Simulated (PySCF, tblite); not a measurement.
# C₄H₅Cl₃: geometry, infrared bands and NMR shifts

Wanted: the infrared bands and NMR shifts of C₄H₅Cl₃ (`ClC(Cl)C1(Cl)CC1`), by calculation.

The runs use tblite 0.8.0 and PySCF 2.14.0, with density-fitted response routines of our own; the level of theory stands in each step. All values are computed, except where a source is named. Atoms count from 0, in the outputs and in this text.

**1. Starting geometry**

12 atoms, charge 0, multiplicity 1; geometry from: force field or distance geometry start.

Bonds of the start (Å): Cl0–C1 1.78, C1–Cl2 1.78, C1–C3 1.50, C3–Cl4 1.76, C3–C5 1.51, C5–C6 1.50, C6–C3 1.51, C1–H7 1.12, C5–H8 1.12, C5–H9 1.09, C6–H10 1.10, C6–H11 1.12.

**2. Geometry optimisation with GFN2-xTB**

Job settings and geometry (Å):

```
{"job": {"kind": "relax", "xc": "GFN2-xTB", "basis": "xTB"}, "charge": 0, "multiplicity": 1}
Cl     0.874200    -1.641600    -1.241600
C      1.343200    -0.490600     0.028500
Cl     2.522400     0.610500    -0.718300
C      0.157000     0.329700     0.429900
Cl     0.415000     1.519600     1.704300
C     -1.222000    -0.288700     0.468500
C     -0.811600     0.562500    -0.702000
H      1.769300    -1.015800     0.926700
H     -1.998800     0.217500     1.103000
H     -1.249700    -1.381800     0.416100
H     -1.145500     1.605600    -0.799800
H     -0.652200    -0.027600    -1.641500
```

Run with:

```bash
$ OMP_NUM_THREADS=1 python probes_run.py task.json out
```

The driver reads the jobs from task.json and runs them one after another.

The log of the run:

```text
step      E/eV     max force
  0    -672.74359    1.546
  1    -672.86922    0.928
  2    -672.96229    0.711
  3    -673.01808    0.689
  4    -673.09692    0.718
  5    -673.14216    0.595
  6    -673.17404    0.358
  7    -673.18565    0.331
  8    -673.19340    0.268
  9    -673.20126    0.258
 10    -673.21023    0.218
 11    -673.21759    0.224
 12    -673.22256    0.179
 13    -673.22625    0.167
 14    -673.22931    0.140
 15    -673.23184    0.128
 16    -673.23422    0.141
 17    -673.23662    0.127
 18    -673.23876    0.120
 19    -673.24024    0.098
 20    -673.24111    0.091
 21    -673.24168    0.087
 22    -673.24207    0.051
 23    -673.24230    0.042
 24    -673.24246    0.036
 25    -673.24269    0.051
 26    -673.24305    0.073
 27    -673.24350    0.071
 28    -673.24383    0.041
 29    -673.24399    0.025
 30    -673.24409    0.025
 31    -673.24420    0.028
 32    -673.24433    0.034
 33    -673.24444    0.029
 34    -673.24454    0.033
 35    -673.24462    0.026
 36    -673.24471    0.022
 37    -673.24479    0.023
 38    -673.24488    0.031
 39    -673.24501    0.040
 40    -673.24520    0.039
 41    -673.24543    0.045
 42    -673.24565    0.045
 43    -673.24583    0.035
 44    -673.24599    0.035
 45    -673.24613    0.034
 46    -673.24624    0.029
 47    -673.24631    0.021
 48    -673.24638    0.020
 49    -673.24645    0.021
 50    -673.24652    0.019
 51    -673.24656    0.015
 52    -673.24658    0.009
```

Hardware: 1 thread of Intel Xeon at 2.50GHz, shared host.

Step by step: (not every step is listed)

```csv
step,energy from step 0 (eV),largest force (eV/Å)
0,0.0000,1.5465
1,-0.1256,0.9283
2,-0.2187,0.7110
3,-0.2745,0.6888
4,-0.3533,0.7182
5,-0.3986,0.5950
6,-0.4304,0.3578
7,-0.4421,0.3310
8,-0.4498,0.2685
11,-0.4740,0.2241
14,-0.4857,0.1398
17,-0.4930,0.1267
20,-0.4975,0.0910
23,-0.4987,0.0417
26,-0.4995,0.0731
29,-0.5004,0.0251
32,-0.5007,0.0337
35,-0.5010,0.0256
38,-0.5013,0.0308
41,-0.5018,0.0450
44,-0.5024,0.0352
47,-0.5027,0.0206
48,-0.5028,0.0204
49,-0.5029,0.0207
50,-0.5029,0.0194
51,-0.5030,0.0148
52,-0.5030,0.0094
```

Distances of close pairs at the start and the end, largest changes first:

```csv
bond,before (Å),after (Å),change (Å)
C5–H8,1.123,1.079,-0.045
C6–H11,1.121,1.080,-0.041
C1–H7,1.124,1.093,-0.032
C6–H10,1.100,1.079,-0.021
C5–H9,1.095,1.079,-0.016
C3–C5,1.512,1.498,-0.014
C3–C6,1.508,1.495,-0.013
C1–Cl2,1.778,1.788,+0.010
```

The final coordinates are the input of the step that follows.

**3. Vibrational analysis with GFN2-xTB**

Job settings and geometry (Å):

```
{"job": {"kind": "ir", "xc": "GFN2-xTB", "basis": "xTB"}, "charge": 0, "multiplicity": 1}
Cl     0.998702    -1.912114    -0.948535
C      1.358396    -0.504127     0.064369
Cl     2.551442     0.524312    -0.782096
C      0.123432     0.297811     0.369118
Cl     0.501745     1.520433     1.587620
C     -1.247711    -0.303409     0.405034
C     -0.870842     0.650418    -0.690577
H      1.839536    -0.870078     0.974576
H     -1.914830     0.047215     1.176683
H     -1.349626    -1.352045     0.173030
H     -1.290810     1.643713    -0.674192
H     -0.698236     0.257187    -1.681055
```

The log of the run:

```text
mode    cm-1     km/mol
  1      46.7      0.93
  2     146.3      0.96
  3     195.3      2.95
  4     228.9      2.12
  5     281.7      4.86
  6     293.4      1.73
  7     340.6      1.47
  8     434.0      1.27
  9     621.5      6.47
 10     687.4      2.87
 11     703.5     11.37
 12     787.1      1.75
 13     864.4      2.02
 14     929.1      0.18
 15     987.1      2.82
 16    1025.2      6.52
 17    1072.6      0.09
 18    1080.8      9.25
 19    1131.9      6.30
 20    1134.5      4.17
 21    1149.6     43.73
 22    1206.7      1.96
 23    1352.3     12.56
 24    1410.9     16.61
 25    1464.8     19.02
 26    2937.3      2.07
 27    3092.6      3.14
 28    3098.1      2.86
 29    3107.8      0.12
 30    3120.9     18.47
```

Which atoms move in the most intense modes:

```csv
cm⁻¹,km/mol,atoms
704,11.4,"C1 72 %, Cl0 14 %"
1025,6.5,"C3 22 %, H9 15 %, H11 15 %, C6 15 %"
1081,9.2,"H10 25 %, C6 18 %, H11 17 %, H8 15 %"
1150,43.7,H7 86 %
1352,12.6,"C3 39 %, H10 13 %, H8 13 %, H11 11 %"
1411,16.6,"H8 23 %, H9 23 %, H11 22 %, H10 22 %"
1465,19.0,"C6 19 %, C5 18 %, C3 13 %, H11 13 %"
3121,18.5,"H10 31 %, H8 30 %, H9 19 %, H11 10 %"
```

**4. Chemical shifts: PBE0/pcSseg-1**

Same as in step 3 but for these lines:

```diff
@@ -1,2 +1,2 @@
-{"job": {"kind": "ir", "xc": "GFN2-xTB", "basis": "xTB"}, "charge": 0, "multiplicity": 1}
+{"job": {"kind": "nmr", "xc": "PBE0", "basis": "pcSseg-1"}, "charge": 0, "multiplicity": 1}
 Cl     0.998702    -1.912114    -0.948535
```

Level: GIAO PBE0/pcSseg-1 NMR shielding, non-relativistic, gas phase.

The log of the run:

```text
coarse grid: 12320 points
cycle   1  E = -1535.1874188254  dE =  1.034e+00  |g| = 4.713e-01  |ddm| = 3.315e+00
cycle   2  E = -1535.1064024242  dE =  8.102e-02  |g| = 7.743e-01  |ddm| = 1.206e+00
cycle   3  E = -1535.2442424515  dE = -1.378e-01  |g| = 6.329e-02  |ddm| = 7.979e-01
cycle   4  E = -1535.2450204087  dE = -7.780e-04  |g| = 3.250e-02  |ddm| = 9.594e-02
cycle   5  E = -1535.2452674793  dE = -2.471e-04  |g| = 7.671e-03  |ddm| = 4.060e-02
cycle   6  E = -1535.2452815306  dE = -1.405e-05  |g| = 1.829e-03  |ddm| = 1.139e-02
cycle   7  E = -1535.2452821669  dE = -6.363e-07  |g| = 5.831e-04  |ddm| = 2.400e-03
final grid: 106936 points
cycle   8  E = -1535.2840844504  dE = -4.194e-05  |g| = 7.549e-03  |ddm| = 2.906e-02
cycle   9  E = -1535.2840769985  dE =  7.452e-06  |g| = 8.777e-03  |ddm| = 1.496e-02
cycle  10  E = -1535.2840955520  dE = -1.855e-05  |g| = 1.871e-03  |ddm| = 1.038e-02
cycle  11  E = -1535.2840962524  dE = -7.004e-07  |g| = 4.392e-04  |ddm| = 2.393e-03
cycle  12  E = -1535.2840962970  dE = -4.457e-08  |g| = 6.892e-05  |ddm| = 4.235e-04
cycle  13  E = -1535.2840962981  dE = -1.111e-09  |g| = 1.954e-05  |ddm| = 1.059e-04
cycle  14  E = -1535.2840962982  dE = -8.640e-11  |g| = 5.394e-06  |ddm| = 2.829e-05
converged SCF energy = -1535.2840962982

GIAO shielding tensors (ppm)
atom      isotropic    diamagn.    paramagn.     s11        s22        s33       span
  0 Cl     698.752    1145.908    -447.156    428.357    650.529   1017.371    589.013
  1 C       96.717     240.553    -143.835     60.314    113.262    116.576     56.261
  2 Cl     656.864    1144.949    -488.086    396.393    559.599   1014.599    618.206
  3 C      132.725     247.511    -114.786     98.484    109.813    189.879     91.395
  4 Cl     744.867    1146.079    -401.212    500.424    664.707   1069.469    569.045
  5 C      165.467     249.266     -83.799    129.105    174.751    192.546     63.442
  6 C      171.969     248.964     -76.994    139.229    175.966    200.713     61.483
  7 H       25.531      27.262      -1.731     22.579     24.851     29.163      6.584
  8 H       30.500      29.480       1.021     24.277     27.582     39.641     15.364
  9 H       30.086      29.521       0.566     22.966     30.098     37.195     14.229
 10 H       30.572      29.288       1.284     24.849     27.409     39.457     14.608
 11 H       30.227      29.054       1.173     23.901     29.246     37.533     13.633
```

It took 88 s on 1 thread of Intel Xeon at 2.50GHz, shared host; peak memory 0.82 GiB.

Shifts follow as δ = σ(reference) − σ, with reference shieldings (ppm) from runs at the same level and on the same kind of geometry: ¹H TMS 31.72, ¹³C TMS 186.9, ³⁵Cl HCl 950. The references are single molecules in the gas phase. Atoms listed in one row are averaged.

```csv
atoms,environment,σ (ppm),δ (ppm),δ scaled to CDCl3
C1,sp3 CH bonded to 2 Cl,96.7,90.2,86.1
C3,three-membered-ring carbon,132.7,54.2,51.0
"C5, C6",three-membered-ring carbon,168.7,18.2,15.9
H7,hydrogen on an sp3 CH bonded to 2 Cl,25.53,6.19,5.94
"H9, H11",hydrogen on a three-membered-ring carbon,30.16,1.56,1.58
"H8, H10",hydrogen on a three-membered-ring carbon,30.54,1.18,1.22
"Cl0, Cl2",chlorine bonded to C,678,272,–
Cl4,chlorine bonded to C,745,205,–
```

The scaled column applies a straight-line fit of computed shieldings to shifts measured in CDCl3, with any fitted terms for Cl, Br or S neighbours (root-mean-square error 0.16 ppm for H, 1.9 ppm for C).

The run also stored atomic charges by several schemes (e):

```csv
atoms,Mulliken,IAO,Hirshfeld,ESP fit
"Cl0, Cl2",-0.04,-0.06,-0.03,0.02
C1,-0.13,-0.10,0.03,-0.57
C3,-0.35,0.00,0.01,0.14
Cl4,-0.04,-0.07,-0.04,-0.08
"C5, C6",-0.11,-0.29,-0.09,-0.27
```

Mayer bond orders: Cl0–C1 1.02, C1–Cl2 1.04, C1–C3 0.92, C3–Cl4 1.07, C3–C5 0.92, C5–C6 0.96, C6–C3 0.90.

Ring of atoms C3, C5, C6: NICS(0) -42.4, NICS(1) -8.8, NICS(1)zz -23.2 ppm.

The two faces differ (NICS(1)zz -26.9 and -19.5 ppm).

In rings of three or four atoms NICS is ruled by the nearby σ bonds, so it says little on aromaticity.

The fields below are evaluated on a grid from the run's orbitals.

Frontier orbitals at PBE0/pcSseg-1, with the share of their density that lies nearest to each atom:

```csv
orbital,energy (eV),lies on
HOMO,-8.27,"Cl4 52 %; C3 16 %; C5, C6 about 8 % each"
LUMO,-0.13,Cl0 32 %; C1 24 %; Cl4 17 %
```

ELF in a plane through or near 4 of the atoms.

Ten even steps from '0' (0.00) to '9' (1.00):
```
0000000000000000000000000000
0000000000000000000000000000
0000000000122222100000000000
0000000002356666532000000000
0000000004688778864100000000
0000000004796776975100000000
0000000001586437862000000000
0000000000025775200000000000
0000000465213563114784100000
0000003999745677679998400000
0000004999733577459998400000
0000000355310136656773100000
0000000011210039997210000000
0000013577763029999300000000
0000024778875007999200000000
0000012566654000121000000000
0000000223321000000000000000
0000000000000000000000000000
0000000000000000000000000000
0000000000000000000000000000
```
The map spans 10.0 Å across and 9.3 Å up, centred on the molecule. Atoms in the plane (x, y in Å): Cl4 (0.0, 2.1), H7 (-1.9, 0.0), H8 (1.9, 0.0), H9 (1.0, -1.5).

On the surface of density 0.002 e/bohr³ the electrostatic potential runs from -0.73 V near Cl2 to 1.25 V near H7.

**5. Results**

| quantity | value |
| --- | --- |
| strongest single infrared mode (GFN2-xTB) | 1150 cm⁻¹, 44 km/mol |
| zero-point energy (GFN2-xTB) | 49.9 kcal/mol |
| ¹³C shifts against TMS (PBE0/pcSseg-1) | 90.2, 54.2, 18.2 ppm |
| ¹H shifts against TMS (PBE0/pcSseg-1) | 6.19, 1.56, 1.18 ppm |
| ³⁵Cl shifts against HCl (PBE0/pcSseg-1) | 272, 205 ppm |
| surface potential, least and greatest | -0.73 V and 1.25 V |

The optimisation took 52 steps and gained 0.503 eV; among the bonded pairs, C5–H8 changed most, from 1.123 to 1.079 Å. No mode is imaginary among the 30: a minimum at this level. The strongest single mode, at 1150 cm⁻¹, moves mainly H7. Unscaled tight-binding wavenumbers are off by several per cent, some by more. Its intensities can rank the bands wrongly. C1 stands next to heavy halogen, whose spin-orbit shielding this run leaves out, so the computed shift lies too far downfield, most of all for carbon beside Br or I. H7 (hydrogen on an sp3 CH bonded to 2 Cl) lies farthest downfield among hydrogen, at 6.19 ppm; its carbon carries Cl, an electronegative neighbour. At PBE0/pcSseg-1: Shielding is most anisotropic at Cl0, Cl2 (span 604 ppm, paramagnetic term -468 ppm).
